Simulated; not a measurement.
# Li started in the widest void in zincblende InP, 65 atoms, charge +1, part 2 of 3

unnamed code, PAW. Earlier steps stand in the parts before.

**3. Single point with HSE06**

Input file in.yaml:

```yaml
crystal:
  lattice:
    - [11.756020, 0.000000, 0.000000]
    - [0.000000, 11.756020, 0.000000]
    - [0.000000, 0.000000, 11.756020]
  atoms:
    - { symbol: In, position: [0.000055, 0.000060, 0.000448] }
    - { symbol: In, position: [0.997996, 0.998108, 0.498358] }
    - { symbol: In, position: [0.998090, 0.498045, 0.998468] }
    - { symbol: In, position: [0.001138, 0.499912, 0.500266] }
    - { symbol: In, position: [0.498026, 0.998125, 0.998360] }
    - { symbol: In, position: [0.499858, 0.001104, 0.500199] }
    - { symbol: In, position: [0.499917, 0.499945, 0.001433] }
    - { symbol: In, position: [0.509171, 0.509168, 0.509348] }
    - { symbol: In, position: [0.249948, 0.250006, 0.001439] }
    - { symbol: In, position: [0.241630, 0.241510, 0.508854] }
    - { symbol: In, position: [0.251108, 0.751586, 0.998556] }
    - { symbol: In, position: [0.250078, 0.748696, 0.500204] }
    - { symbol: In, position: [0.751558, 0.251112, 0.998387] }
    - { symbol: In, position: [0.748623, 0.250190, 0.500099] }
    - { symbol: In, position: [0.749744, 0.749779, 0.000582] }
    - { symbol: In, position: [0.752088, 0.752132, 0.498752] }
    - { symbol: In, position: [0.250010, 0.001086, 0.250420] }
    - { symbol: In, position: [0.251003, 0.998126, 0.751910] }
    - { symbol: In, position: [0.241729, 0.508427, 0.241988] }
    - { symbol: In, position: [0.250170, 0.499825, 0.749103] }
    - { symbol: In, position: [0.751520, 0.998135, 0.251325] }
    - { symbol: In, position: [0.749707, 0.000299, 0.750053] }
    - { symbol: In, position: [0.748652, 0.499795, 0.250472] }
    - { symbol: In, position: [0.752040, 0.498585, 0.752342] }
    - { symbol: In, position: [0.000988, 0.250015, 0.250376] }
    - { symbol: In, position: [0.998119, 0.251122, 0.751895] }
    - { symbol: In, position: [0.998171, 0.751484, 0.251387] }
    - { symbol: In, position: [0.000236, 0.749752, 0.750153] }
    - { symbol: In, position: [0.508517, 0.241548, 0.241840] }
    - { symbol: In, position: [0.499745, 0.250222, 0.748960] }
    - { symbol: In, position: [0.499837, 0.748766, 0.250440] }
    - { symbol: In, position: [0.498478, 0.752086, 0.752375] }
    - { symbol: P, position: [0.124790, 0.124810, 0.125187] }
    - { symbol: P, position: [0.119381, 0.119448, 0.629765] }
    - { symbol: P, position: [0.119548, 0.629344, 0.119852] }
    - { symbol: P, position: [0.124924, 0.624689, 0.625039] }
    - { symbol: P, position: [0.629463, 0.119506, 0.119648] }
    - { symbol: P, position: [0.624630, 0.124985, 0.625059] }
    - { symbol: P, position: [0.624679, 0.624698, 0.125322] }
    - { symbol: P, position: [0.630733, 0.630812, 0.631023] }
    - { symbol: P, position: [0.374815, 0.374729, 0.128787] }
    - { symbol: P, position: [0.374770, 0.374947, 0.620975] }
    - { symbol: P, position: [0.374600, 0.874650, 0.126252] }
    - { symbol: P, position: [0.374717, 0.874808, 0.624001] }
    - { symbol: P, position: [0.874534, 0.374623, 0.126222] }
    - { symbol: P, position: [0.874672, 0.374767, 0.623998] }
    - { symbol: P, position: [0.874810, 0.874736, 0.124684] }
    - { symbol: P, position: [0.875032, 0.874967, 0.625774] }
    - { symbol: P, position: [0.374700, 0.128546, 0.375167] }
    - { symbol: P, position: [0.374583, 0.125934, 0.874809] }
    - { symbol: P, position: [0.374794, 0.620734, 0.375172] }
    - { symbol: P, position: [0.374808, 0.623690, 0.875088] }
    - { symbol: P, position: [0.874456, 0.125878, 0.374977] }
    - { symbol: P, position: [0.874784, 0.124328, 0.875056] }
    - { symbol: P, position: [0.874755, 0.623593, 0.375156] }
    - { symbol: P, position: [0.874981, 0.625374, 0.875378] }
    - { symbol: P, position: [0.128346, 0.374742, 0.375134] }
    - { symbol: P, position: [0.125898, 0.374599, 0.874871] }
    - { symbol: P, position: [0.125846, 0.874519, 0.374979] }
    - { symbol: P, position: [0.124319, 0.874774, 0.875143] }
    - { symbol: P, position: [0.620443, 0.374905, 0.375210] }
    - { symbol: P, position: [0.623648, 0.374809, 0.875010] }
    - { symbol: P, position: [0.623643, 0.874794, 0.375146] }
    - { symbol: P, position: [0.625381, 0.875042, 0.875312] }
    - { symbol: Li, position: [0.374669, 0.374953, 0.375574] }
  symmetry: { detect: false }
kpoints:
  mp_grid: { grid: [1, 1, 1], shift: [0.25, 0.25, 0.25] }
hamiltonian:
  xc: hse06
total_charge: 1
scf:
  occupations: { method: fermi_dirac, width: 0.01 }
output:
  forces: true
  eigenvalues: true
  populations: true
  charged_corrections: { epsilon: 12.5 }
  eigenstates: { kpoints: [[0.25, 0.25, 0.25]], e_range: [-6.0, 6.0], localisation: true }
```

Command:

```
$ dft run in.yaml --threads 8 --pin off --max-ram 118750MiB --runs-dir r --events-out ev --progress --plain --backend cuda --devices 0, --max-vram 170GiB
```

The log of the run:

```text
Pseudopotentials: kind: paw
Functional definition: HSE06
  parameter a = 0.25
  parameter omega = 0.11/bohr
  exchange = pbe_x - a*pbe_x_sr(omega) + a*exact_x_sr(omega)
  correlation = pbe_c
Crystal: 65 atoms, lattice volume = 1624.729 Å³
Basis set: ecut = 420 eV, 31559 PW (Γ), exchange–correlation on 160×160×160 points (8 copies of the dense FFT grid, shifted against one another)
Bands: 354, of which v1, the nominal top of the filled ones, is band 289 counted from 1 (288 counted from 0)
Symmetry: 1 space group operations
k-points: 1
Non-local potential: In, projectors of the file, l = 0: 2, l = 1: 2, l = 2: 2, l = 3: 2
Non-local potential: P, projectors of the file, l = 0: 2, l = 1: 2, l = 2: 2
Non-local potential: Li, projectors of the file, l = 0: 3, l = 1: 2, l = 2: 1
PAW form: soft (Blöchl's): semilocal exchange-correlation on the pseudo side does not see the compensation charge
PAW frozen core: In, regenerated for the run's functional, and the local potential with it (the file was generated under x = pbe(κ = 0.804, μ = 0.2195149727645171), c = pbe(β = 0.06672455060314922))
PAW frozen core: P, regenerated for the run's functional, and the local potential with it (the file was generated under x = pbe(κ = 0.804, μ = 0.2195149727645171), c = pbe(β = 0.06672455060314922))
PAW one-centre angular grid: In, 590 points (default); XC on 64 Gauss nodes
PAW one-centre angular grid: P, 110 points (default); XC on 64 Gauss nodes
PAW one-centre angular grid: Li, 110 points (default); XC on 96 Gauss nodes
Initial density: superposition of atomic densities (neutral atoms scaled as one to the charged cell's electrons: chi_scale 0, normalization atom), corrected by the library's trained network
Initial wavefunctions: pseudopotential atomic-orbital guess
Functional: x = pbe(κ = 0.804, μ = 0.2195149727645171), c = pbe(β = 0.06672455060314922), warm-up for x = pbe(κ = 0.804, μ = 0.2195149727645171) + 0.25 (exact − pbe) at short range (hse, ω = 0.20786987370883472 Å⁻¹), c = pbe(β = 0.06672455060314922); HSE06 as pw.x's `hse` composes it (authors' and Libxc's form: `xc: wpbeh`)
SCF iter   1: F=—  HF=-203540.212825 eV  |F-HF|=—  |Δ(HF+E_count)|=         —  Δρ=5.22e-3  dr2=6.32e-1  ethr=1.77e-3  ⟨swp⟩=16.0  Hψ=1952  notcnv=0
preconditioner: auto → none  [insulator: Δε(μ)=1.689 eV  Ē_g=13.386 eV  σ=0.010 eV  W_gap=1.00  n_scr=340 (ndim 8)  ℏωp=22.1 eV  f_vac=0.020  D(μ)=0.00/eV (n_scr^D=0)]
SCF iter   2: F=—  HF=-203540.038487 eV  |F-HF|=—  |Δ(HF+E_count)|=   1.74e-1  Δρ=1.39e-3  dr2=9.31e-2  ethr=1.09e-4  ⟨swp⟩=20.0  Hψ=1343  notcnv=4
SCF iter   3: F=—  HF=-203540.033628 eV  |F-HF|=—  |Δ(HF+E_count)|=   4.86e-3  Δρ=7.94e-4  dr2=8.99e-2  ethr=1.61e-5  ⟨swp⟩=12.0  Hψ=1085  notcnv=0  defer=6
[... 5 lines left out ...]
SCF 1 stopped early in 6 iterations: F = -203540.021593 eV  dr2 = 9.69e-5
Initial density: handed on by an earlier stage of this run
Initial wavefunctions: those handed on with the density
Functional: x = pbe(κ = 0.804, μ = 0.2195149727645171) + 0.25 (exact − pbe) at short range (hse, ω = 0.20786987370883472 Å⁻¹), c = pbe(β = 0.06672455060314922); HSE06 as pw.x's `hse` composes it (authors' and Libxc's form: `xc: wpbeh`)
[... 1 line left out ...]
Frozen-core exchange: fock
[... 9 lines left out ...]
SCF 2 stopped early in 8 iterations: F = -203684.898037 eV  dr2 = 3.49e-5
  Residual-converged pass: ⟨swp⟩=5.0  Hψ=1140  notcnv=0  max |occ|·‖R‖ = 6.2e-6 eV (tolerance 6.7e-6 eV)  dr2=3.55e-5  dr2_onsite=6.24e-7  max |Δocc| = 0.0e0
hybrid outer 1: dexx = +2.096e-1 eV, tail = 2.75e-4 eV
[... 5 lines left out ...]
SCF iter   5: F=—  HF=-203684.892644 eV  |F-HF|=—  |Δ(HF+E_count)|=   7.51e-7  Δρ=2.75e-6  dr2=8.80e-7  ethr=6.88e-10  ⟨swp⟩=3.0  Hψ=644  notcnv=0
SCF iter   6: F=—  HF=-203684.892644 eV  |F-HF|=—  |Δ(HF+E_count)|=   1.18e-7  Δρ=7.21e-7  dr2=6.46e-8  ethr=1.20e-10  ⟨swp⟩=7.0  Hψ=803  notcnv=0
SCF iter   7: F=-203684.892645 eV  HF=-203684.892645 eV  |F-HF|=3.29e-8  |Δ(HF+E_count)|=   2.70e-7  Δρ=9.99e-7  dr2=4.11e-8  ethr=5.48e-12  ⟨swp⟩=8.0  Hψ=1271  notcnv=0  defer=17
[... 52 lines left out ...]
  atom  22  In    -0.00138489    -0.00126833    -0.00621174
  atom  23  In    -0.00145025    -0.00505402     0.00136851
  atom  24  In    -0.00413163     0.00461566    -0.00250399
  atom  25  In    -0.00483223    -0.00726674    -0.00502576
  atom  26  In    -0.00139957    -0.00861167    -0.00930492
  atom  27  In    -0.00144737    -0.00828666    -0.00288721
  atom  28  In     0.00354675    -0.00832471    -0.00620588
  atom  29  In    -0.02074116    -0.00640308    -0.00317208
  atom  30  In    -0.00366758    -0.00422612     0.00039762
  atom  31  In    -0.00789159    -0.00347254    -0.00066895
  atom  32  In     0.00782012    -0.00112618    -0.00569156
  atom  33  P     -0.00536446    -0.00327344    -0.00077562
  atom  34  P      0.02648280     0.02422229    -0.00670057
  atom  35  P      0.02328496    -0.00427859     0.02116578
  atom  36  P     -0.00479757     0.00896295     0.01835230
  atom  37  P     -0.00754638     0.01783386     0.03202665
  atom  38  P      0.01016044    -0.00706244     0.00094131
  atom  39  P      0.01157498     0.01332228    -0.01078463
  atom  40  P     -0.02380876    -0.02281243    -0.02522510
  atom  41  P      0.00113154     0.00431462     0.02498038
  atom  42  P      0.01663412     0.00923299    -0.00789030
  atom  43  P      0.00725784     0.00249556    -0.00418971
  atom  44  P      0.00324810    -0.00051660     0.00861731
  atom  45  P     -0.00008174     0.00078139    -0.00304515
  atom  46  P      0.00931302     0.00513205     0.00655910
  atom  47  P     -0.00166370     0.00174818     0.00492570
  atom  48  P     -0.00385570     0.00754651    -0.01174465
  atom  49  P      0.01486082     0.02117316    -0.00740060
  atom  50  P      0.00020567    -0.00303560     0.00939039
  atom  51  P      0.01752580    -0.00157860     0.01364648
  atom  52  P     -0.00187500     0.01236433     0.00771196
  atom  53  P      0.00263524    -0.00120040    -0.00379364
  atom  54  P      0.00204996     0.00346830     0.00786208
  atom  55  P      0.00219671     0.01451500    -0.00599478
  atom  56  P      0.00388069    -0.00807774     0.00214786
  atom  57  P      0.04242484     0.00203300     0.00267836
  atom  58  P     -0.00684297     0.00661076     0.00835292
  atom  59  P     -0.00401811     0.00805101     0.00073696
  atom  60  P      0.00573290    -0.00089477     0.00582863
  atom  61  P      0.01532024     0.00163246     0.00061573
  atom  62  P      0.00800013     0.00377976     0.00704760
  atom  63  P      0.00981240     0.00555820    -0.00752048
  atom  64  P     -0.00872731    -0.00109412     0.00411753
  atom  65  Li     0.01705296     0.00610763     0.00449134
  max |Σ_I F_I| component: 1.01e-4 eV/Å
--- Charged-cell corrections in eV (Makov–Payne, q = +1.000 e, ε = 12.500) ---
  F (periodic)     = -203684.892644  (uncorrected; the corrections below are reported, never added to it)
  E_corr1          = +0.139013  (monopole, q²α_M/2εL)
  F Makov-Payne    = -203684.753631  (F + E_corr1; no measured alignment; for a localised charge, not one spread in a band: unchecked)
--- Band table (eV) ---
[... 1 line left out ...]
--- Löwdin populations: 65 sites ---
  site symbol       q [e]
     0     In     12.6371
     1     In     12.6391
     2     In     12.6390
     3     In     12.6401
     4     In     12.6391
     5     In     12.6400
     6     In     12.6400
     7     In     12.7210
     8     In     12.6404
     9     In     12.7217
    10     In     12.6401
    11     In     12.6401
    12     In     12.6402
    13     In     12.6400
    14     In     12.6374
    15     In     12.6398
    16     In     12.6404
    17     In     12.6402
    18     In     12.7219
    19     In     12.6399
    20     In     12.6401
    21     In     12.6374
    22     In     12.6400
    23     In     12.6398
    24     In     12.6404
    25     In     12.6402
    26     In     12.6402
    27     In     12.6374
    28     In     12.7205
    29     In     12.6401
    30     In     12.6400
    31     In     12.6397
    32      P      5.2928
    33      P      5.2771
    34      P      5.2771
    35      P      5.2925
    36      P      5.2770
    37      P      5.2926
    38      P      5.2925
    39      P      5.2766
    40      P      5.3288
    41      P      5.3304
    42      P      5.2916
    43      P      5.2915
    44      P      5.2916
    45      P      5.2916
    46      P      5.2919
    47      P      5.2918
    48      P      5.3292
    49      P      5.2917
    50      P      5.3299
    51      P      5.2915
    52      P      5.2916
    53      P      5.2920
    54      P      5.2915
    55      P      5.2918
    56      P      5.3292
    57      P      5.2916
    58      P      5.2917
    59      P      5.2920
    60      P      5.3301
    61      P      5.2916
    62      P      5.2914
    63      P      5.2918
    64     Li      2.2362
  spilling = 0.002535 (of n_electrons = 578.000000)
```

It took 27 s on 1 × NVIDIA GB200 with 8 threads of Arm Neoverse-V2, shared host; peak host memory 4.8 GiB.

At the single k point (¼, ¼, ¼) the filled levels end at 6.306 eV and the empty ones begin at 8.829 eV, a spacing of 2.52 eV.

The states next to the gap (eigenstates.tsv), from the top filled level:

```csv
level (eV),spin,filling,atoms sharing it,main element,its share,largest atom
-0.43,both,2.00,43.1,P,0.76,–
0.00,both,2.00,47.6,P,0.79,–
0.00,both,2.00,47.6,P,0.79,–
2.52,both,0.00,60.5,In,0.52,–
2.58,both,0.00,61.4,P,0.50,–
2.93,both,0.00,60.3,In,0.54,–
2.94,both,0.00,59.3,In,0.57,–
2.94,both,0.00,59.3,In,0.57,–
```

Forces by HSE06 reach 0.04 eV/Å at most on these atoms (on P57).

[end of part 2 of 3]
